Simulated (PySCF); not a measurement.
# TiH₂: structure of the singlet

Aim: relax TiH₂ as a singlet from a side-on start, check by its vibrations whether the end is a minimum, and collect its spectrum and constants.

The runs use PySCF 2.14.0; PBE0, basis Ti def2-TZVP, H def2-TZVP, no relativity, density fitting.

## Step 1: The system as given

3 atoms, charge 0, spin multiplicity 1.

Bond lengths: Ti1–H2 1.714 Å, Ti1–H3 1.714 Å, H2–H3 0.840 Å. Angles: H2–Ti1–H3 28.4°, Ti1–H2–H3 75.8°, Ti1–H3–H2 75.8°.

```xyz
3
charge 0 multiplicity 1
Ti    0.0000    0.0000    0.0000
H     0.4200    0.0000    1.6613
H    -0.4200    0.0000    1.6613
```

## Step 2: The SCF at the typed geometry

One driver script runs all steps and calls PySCF; scf.py shows how it sets up the SCF of each step. The optimiser is the driver's own. After this first run the driver tries any further starts and a stability analysis.

Contents of scf.py:

```python
from pyscf import gto, scf, dft
mol = gto.M(atom='''
Ti     0.000000     0.000000     0.000000
H      0.420000     0.000000     1.661330
H     -0.420000     0.000000     1.661330''',
    basis={'Ti': 'def2-TZVP', 'H': 'def2-TZVP'},
    charge=0, spin=0)
mf = dft.RKS(mol, xc='PBE0')
mf.grids.atom_grid = (50, 194)
aux = {'Ti': 'def2-universal-JKFIT', 'H': 'def2-universal-JKFIT'}
mf = mf.density_fit(auxbasis=aux)
mf.conv_tol = 1e-08
mf.diis_space = 10
mf.max_cycle = 60
mf.init_guess = 'minao'
mf.verbose = 4
mf.kernel()
```

Started as:

```bash
$ OMP_NUM_THREADS=2 python axn.py task.json out
```

What it wrote:

```text
init E= -850.055580961592
  HOMO = -0.167888546881586  LUMO = -0.142033575520758  gap/eV = 0.70355
cycle= 1 E= -850.241934274239  delta_E= -0.186  |g|= 0.191  |ddm|= 1.52
  HOMO = -0.17838151401841  LUMO = -0.102099329357659  gap/eV = 2.07574
cycle= 2 E= -850.247432440665  delta_E= -0.0055  |g|= 0.228  |ddm|= 0.597
  HOMO = -0.159193701002611  LUMO = -0.0670709686609166  gap/eV = 2.50679
cycle= 3 E= -850.256873543892  delta_E= -0.00944  |g|= 0.123  |ddm|= 0.361
  HOMO = -0.169137961150006  LUMO = -0.0837060990975762  gap/eV = 2.32472
cycle= 4 E= -850.261316529568  delta_E= -0.00444  |g|= 0.0549  |ddm|= 0.214
  HOMO = -0.167092811477604  LUMO = -0.0794106737110072  gap/eV = 2.38595
cycle= 5 E= -850.262277424565  delta_E= -0.000961  |g|= 0.0332  |ddm|= 0.0659
  HOMO = -0.164155557412746  LUMO = -0.0740630094336345  gap/eV = 2.45154
cycle= 6 E= -850.26333221874  delta_E= -0.00105  |g|= 0.015  |ddm|= 0.139
  HOMO = -0.162317017142365  LUMO = -0.0725835563069555  gap/eV = 2.44177
cycle= 7 E= -850.263565744277  delta_E= -0.000234  |g|= 0.00339  |ddm|= 0.0704
  HOMO = -0.161595004919676  LUMO = -0.0719627211730289  gap/eV = 2.43902
cycle= 8 E= -850.263598326999  delta_E= -3.26e-05  |g|= 0.000523  |ddm|= 0.0384
  HOMO = -0.161498399557705  LUMO = -0.0720361474408593  gap/eV = 2.43439
cycle= 9 E= -850.263598499764  delta_E= -1.73e-07  |g|= 0.000726  |ddm|= 0.00304
  HOMO = -0.161581611064606  LUMO = -0.0720882183878926  gap/eV = 2.43524
cycle= 10 E= -850.263598627226  delta_E= -1.27e-07  |g|= 5.91e-05  |ddm|= 0.00104
  HOMO = -0.161568716385921  LUMO = -0.0721030936449401  gap/eV = 2.43448
cycle= 11 E= -850.263598631549  delta_E= -4.32e-09  |g|= 3.18e-05  |ddm|= 0.000449
  HOMO = -0.161578066387654  LUMO = -0.0721118643557901  gap/eV = 2.43450
Extra cycle  E= -850.263598630344  delta_E= 1.21e-09  |g|= 8.04e-05  |ddm|= 0.000131
converged SCF energy = -850.263598630344
```

This step, with its further starts and checks, ran for 2.5 s (2 threads of Arm Neoverse V2, shared host).

Energies from each starting density:

| start | energy (Eh) |
| --- | --- |
| the minimal-basis guess | -850.263599 |
| a thermally smeared density | -850.263599 |
| a smeared PBE density | -850.263599 |

No lower closed-shell solution turned up from the other starts or in the test of internal stability.

## Step 3: Relaxing the singlet from the side-on start

The program finds C2v symmetry in the start, which this walk keeps. Threshold on the gradient: 0.0003 Eh/bohr, with a further test on the energy change.

scf.py: that of step 2 with these lines changed.

```diff
@@ -3,3 +3,3 @@
-Ti     0.000000     0.000000     0.000000
-H      0.420000     0.000000     1.661330
-H     -0.420000     0.000000     1.661330''',
+Ti     0.000000     0.000000    -0.067022
+H      0.420000     0.000000     1.594308
+H     -0.420000     0.000000     1.594308''',
@@ -15 +14,0 @@
-mf.init_guess = 'minao'
```

Energy and gradient, step by step:

| step | energy (Eh) | change (kJ/mol) | largest symmetric gradient (Eh/bohr) |
| --- | --- | --- | --- |
| 0 | -850.263599 | 0.00 | 0.02446 |
| 1 | -850.265368 | -4.64 | 0.01177 |
| 2 | -850.266093 | -6.55 | 0.00431 |
| 3 | -850.266347 | -7.21 | 0.00594 |
| 4 | -850.266673 | -8.07 | 0.00753 |
| 5 | -850.268829 | -13.73 | 0.00522 |
| 6 | -850.274326 | -28.16 | 0.01729 |
| 7 | -850.280102 | -43.33 | 0.03161 |
| 8 | -850.289708 | -68.55 | 0.00978 |
| 9 | -850.291022 | -72.00 | 0.00366 |
| 10 | -850.291093 | -72.19 | 0.00227 |
| 11 | -850.291101 | -72.21 | 0.00208 |
| 12 | -850.291130 | -72.28 | 0.00038 |
| 13 | -850.291131 | -72.29 | 0.00006 |

The walk took 6.8 s.

Positions (Å) and forces (eV/Å) along the way:

```
step 0
Ti   0.000   0.000  -0.067   0.000   0.000  -0.450
H    0.420   0.000   1.594   1.258   0.000   0.225
H   -0.420   0.000   1.594  -1.258   0.000   0.225
step 1
Ti   0.000   0.000  -0.069   0.000   0.000  -0.100
H    0.446   0.000   1.595   0.605   0.000   0.050
H   -0.446   0.000   1.595  -0.605   0.000   0.050
step 7
Ti   0.000   0.000   0.249   0.000   0.000  -1.626
H    1.063   0.000   1.436   1.041   0.000   0.813
H   -1.063   0.000   1.436  -1.041   0.000   0.813
step 13
Ti   0.000   0.000   0.413   0.000   0.000  -0.002
H    1.422   0.000   1.354   0.003   0.000   0.001
H   -1.422   0.000   1.354  -0.003   0.000   0.001
```

It settles in C2v symmetry, 72.3 kJ/mol below the start, after 13 steps: Ti–H 1.706 Å (×2); H–Ti–H 113.0°.

## Step 4: Vibrations and properties at this point

The point is checked on the finer grid, and tightened if its gradient asks for it. The Hessian and the dipole derivatives come from central differences of analytic gradients, with steps of 0.02 bohr.

scf.py: that of step 3 with these lines changed.

```diff
@@ -3,3 +3,3 @@
-Ti     0.000000     0.000000    -0.067022
-H      0.420000     0.000000     1.594308
-H     -0.420000     0.000000     1.594308''',
+Ti     0.000000     0.000000    -0.037936
+H      1.422617     0.000000     0.903293
+H     -1.422617     0.000000     0.903293''',
@@ -9 +9 @@
-mf.grids.atom_grid = (50, 194)
+mf.grids.atom_grid = (75, 302)
@@ -12 +12 @@
-mf.conv_tol = 1e-08
+mf.conv_tol = 1e-10
```

This SCF starts from the last density.

Log of the central SCF (cycles and frontier levels):

```text
init E= -850.29115219298
  HOMO = -0.178602111756532  LUMO = -0.091061516085623  gap/eV = 2.38210
cycle= 1 E= -850.291152192986  delta_E= -6.37e-12  |g|= 4.64e-06  |ddm|= 9.67e-06
  HOMO = -0.178600523327666  LUMO = -0.0910597186751185  gap/eV = 2.38211
Extra cycle  E= -850.29115219297  delta_E= 1.56e-11  |g|= 9.4e-06  |ddm|= 1.35e-05
converged SCF energy = -850.29115219297
```

The whole step took 6.8 s.

Geometry: C2v; Ti–H 1.706 Å (×2); H–Ti–H 113.0°.

Modes, for the most abundant isotopes:

```tsv
symmetry	ω (cm⁻¹)	IR (km/mol)	μ (u)	type
a1	580	71.1	1.04	bend
a1	1664	387	1.02	stretch
b2	1704	404	1.04	stretch
```

All wavenumbers are real: a minimum.

Constants and moments:

```yaml
Dipole_moment: 3.12 D
Highest_occupied_level: -4.86 eV
Lowest_empty_level: -2.48 eV
Rotational_constants: 9.837, 4.132, 2.91 cm⁻¹
Zero-point_energy: 23.6 kJ/mol
Principal_polarisabilities: 57.6, 59.1, 66.7 bohr³
Atomisation_energy_without_zero-point_energy: 383 kJ/mol
Principal_traceless_quadrupole_moments_about_the_centre_of_mass: -2.23, -0.92, 3.15 D Å
Entropy_at_298.15_K_and_1_bar: 217.9 J/(mol K)
Heat_capacity_Cp_at_298.15_K: 38.1 J/(mol K)
Enthalpy_at_298.15_K_above_0_K: 10.38 kJ/mol
Rotational_symmetry_number: 2
```

Charges (e) and bond orders:

| atom | Mulliken | Löwdin | polar tensor | Mayer order to Ti1 |
| --- | --- | --- | --- | --- |
| Ti1 | 0.32 | 0.30 | 0.82 | – |
| H2,3 | -0.16 | -0.15 | -0.41 | 0.97 |

Outer orbital energies (eV). occupied: -453.59, -65.77, -41.78, -40.89, -40.85, -8.54, -7.97, -4.86; empty: -2.48, -2.16, -1.77, -1.50.

Mulliken populations on Ti1: s 7.14, p 12.24, d 2.29, f 0.00.

## Step 5: The broken-symmetry singlet

A stability analysis found the closed shell of the lowest minimum unstable towards spin polarisation, so the unrestricted solution is followed.

The program finds C2v symmetry in the start, which may break.

scf.py: that of step 4 with these lines changed.

```diff
@@ -3,3 +3,3 @@
-Ti     0.000000     0.000000    -0.037936
-H      1.422617     0.000000     0.903293
-H     -1.422617     0.000000     0.903293''',
+Ti     0.000000     0.000000    -0.037971
+H      1.422617     0.000000     0.903257
+H     -1.422617     0.000000     0.903257''',
@@ -8,2 +8,2 @@
-mf = dft.RKS(mol, xc='PBE0')
-mf.grids.atom_grid = (75, 302)
+mf = dft.UKS(mol, xc='PBE0')
+mf.grids.atom_grid = (50, 194)
@@ -12 +12 @@
-mf.conv_tol = 1e-10
+mf.conv_tol = 1e-08
```

Steps of the walk:

| step | energy (Eh) | change (kJ/mol) | largest gradient (Eh/bohr) |
| --- | --- | --- | --- |
| 0 | -850.324639 | 0.00 | 0.00756 |
| 1 | -850.325217 | -1.52 | 0.00509 |
| 2 | -850.325772 | -2.97 | 0.00080 |
| 3 | -850.325775 | -2.98 | 0.00057 |
| 4 | -850.325777 | -2.99 | 0.00002 |

The walk took 3.1 s.

It settles in C2v symmetry, 3.0 kJ/mol below the start, after 4 steps: Ti–H 1.749 Å (×2); H–Ti–H 120.8°.

## Step 6: Frequencies

As before: finer grid, then central differences.

scf.py: that of step 5 with these lines changed.

```diff
@@ -3,3 +3,3 @@
-Ti     0.000000     0.000000    -0.037971
-H      1.422617     0.000000     0.903257
-H     -1.422617     0.000000     0.903257''',
+Ti     0.000000     0.000000    -0.034838
+H      1.520832     0.000000     0.828723
+H     -1.520832    -0.000000     0.828723''',
@@ -9 +9 @@
-mf.grids.atom_grid = (50, 194)
+mf.grids.atom_grid = (75, 302)
@@ -12 +12 @@
-mf.conv_tol = 1e-08
+mf.conv_tol = 1e-10
```

SCF at the final geometry:

```text
init E= -850.325803922381
[... the frontier-level lines of each cycle are left out ...]
cycle= 1 E= -850.325803922384  delta_E= -3.75e-12  |g|= 1.82e-07  |ddm|= 7.59e-07
Extra cycle  E= -850.325803922382  delta_E= 2.05e-12  |g|= 2.18e-07  |ddm|= 7.27e-07
converged SCF energy = -850.325803922382  <S^2> = 1.0007372  2S+1 = 2.2367273
```

The whole step ran for 14 s (2 threads of Arm Neoverse V2, shared host).

Geometry: C2v; Ti–H 1.749 Å (×2); H–Ti–H 120.8°.

Harmonic modes (main isotopes):

| ω (cm⁻¹) | IR (km/mol) | type |
| --- | --- | --- |
| 577 | 116 | bend |
| 1604 | 662 | stretch |
| 1608 | 209 | stretch |

Every mode is real; the point is a minimum.

The SCF density has lower symmetry than the nuclear frame, so the modes carry no labels.

Properties at this point:

| Quantity | Value |
| --- | --- |
| Dipole moment | 3.32 D |
| Highest occupied level | -5.59 eV |
| Lowest empty level | -1.52 eV |
| Rotational constants | 11.69, 3.616, 2.761 cm⁻¹ |
| Zero-point energy | 22.7 kJ/mol |
| Principal polarisabilities | 47.3, 48.7, 52.7 bohr³ |
| Atomisation energy without zero-point energy | 474 kJ/mol |
| Principal traceless quadrupole moments about the centre of mass | -6.07, 1.69, 4.38 D Å |
| Entropy at 298.15 K and 1 bar | 218.0 J/(mol K) |
| Heat capacity Cp at 298.15 K | 38.2 J/(mol K) |
| Enthalpy at 298.15 K above 0 K | 10.39 kJ/mol |
| Rotational symmetry number | 2 |
| Spin squared ⟨S²⟩ | 1.001 |

Populations by atom (charges in e):

| atom | Mulliken | Löwdin | polar tensor | spin (Mulliken) | Mayer order to Ti1 |
| --- | --- | --- | --- | --- | --- |
| Ti1 | 0.44 | 0.37 | 0.92 | 0.00 | – |
| H2,3 | -0.22 | -0.18 | -0.46 | 0.00 | 0.95 |

Mulliken populations on Ti1: s 6.88, p 12.28, d 2.40, f 0.00.

## Step 7: The points found, side by side

| spin | group | bonds | imaginary modes (cm⁻¹) | ΔE (kJ/mol) | with zero-point energy |
| --- | --- | --- | --- | --- | --- |
| broken-symmetry (Ms = 0) | C2v (density of lower symmetry) | Ti–H 1.749 Å (×2) | none | 0.0 | 0.0 |
| singlet | C2v | Ti–H 1.706 Å (×2) | none | 91.0 | 91.9 |

## Step 8: What came out

```
                                          quantity                             value
                                           minimum     broken-symmetry (Ms = 0), C2v
                                          geometry  Ti–H 1.749 Å (×2); H–Ti–H 120.8°
                                wavenumbers (cm⁻¹)                   577, 1604, 1608
                                     dipole moment                            3.32 D
highest occupied, lowest empty level (either spin)                   -5.59, -1.52 eV
                        polar-tensor charge of Ti1                           +0.92 e
                                 zero-point energy                       22.7 kJ/mol
                               entropy at 298.15 K                   218.0 J/(mol K)
         atomisation energy (no zero-point energy)                        474 kJ/mol
                                              ⟨S²⟩                             1.001
```

In words: The side-on start keeps its C2v symmetry and ends in a minimum. The determinant is spin-contaminated (⟨S²⟩ = 1.00 against 0.00), so it is no pure spin state. In the infrared the band at 1604 cm⁻¹ (stretch) leads. Only this shape and spin were tried, so other structures or states may lie lower. The determinant is spin-contaminated (⟨S²⟩ = 1.00, pure value 0.00). The SCF density has lower symmetry than the nuclear frame.

The search up to here took 41 s.
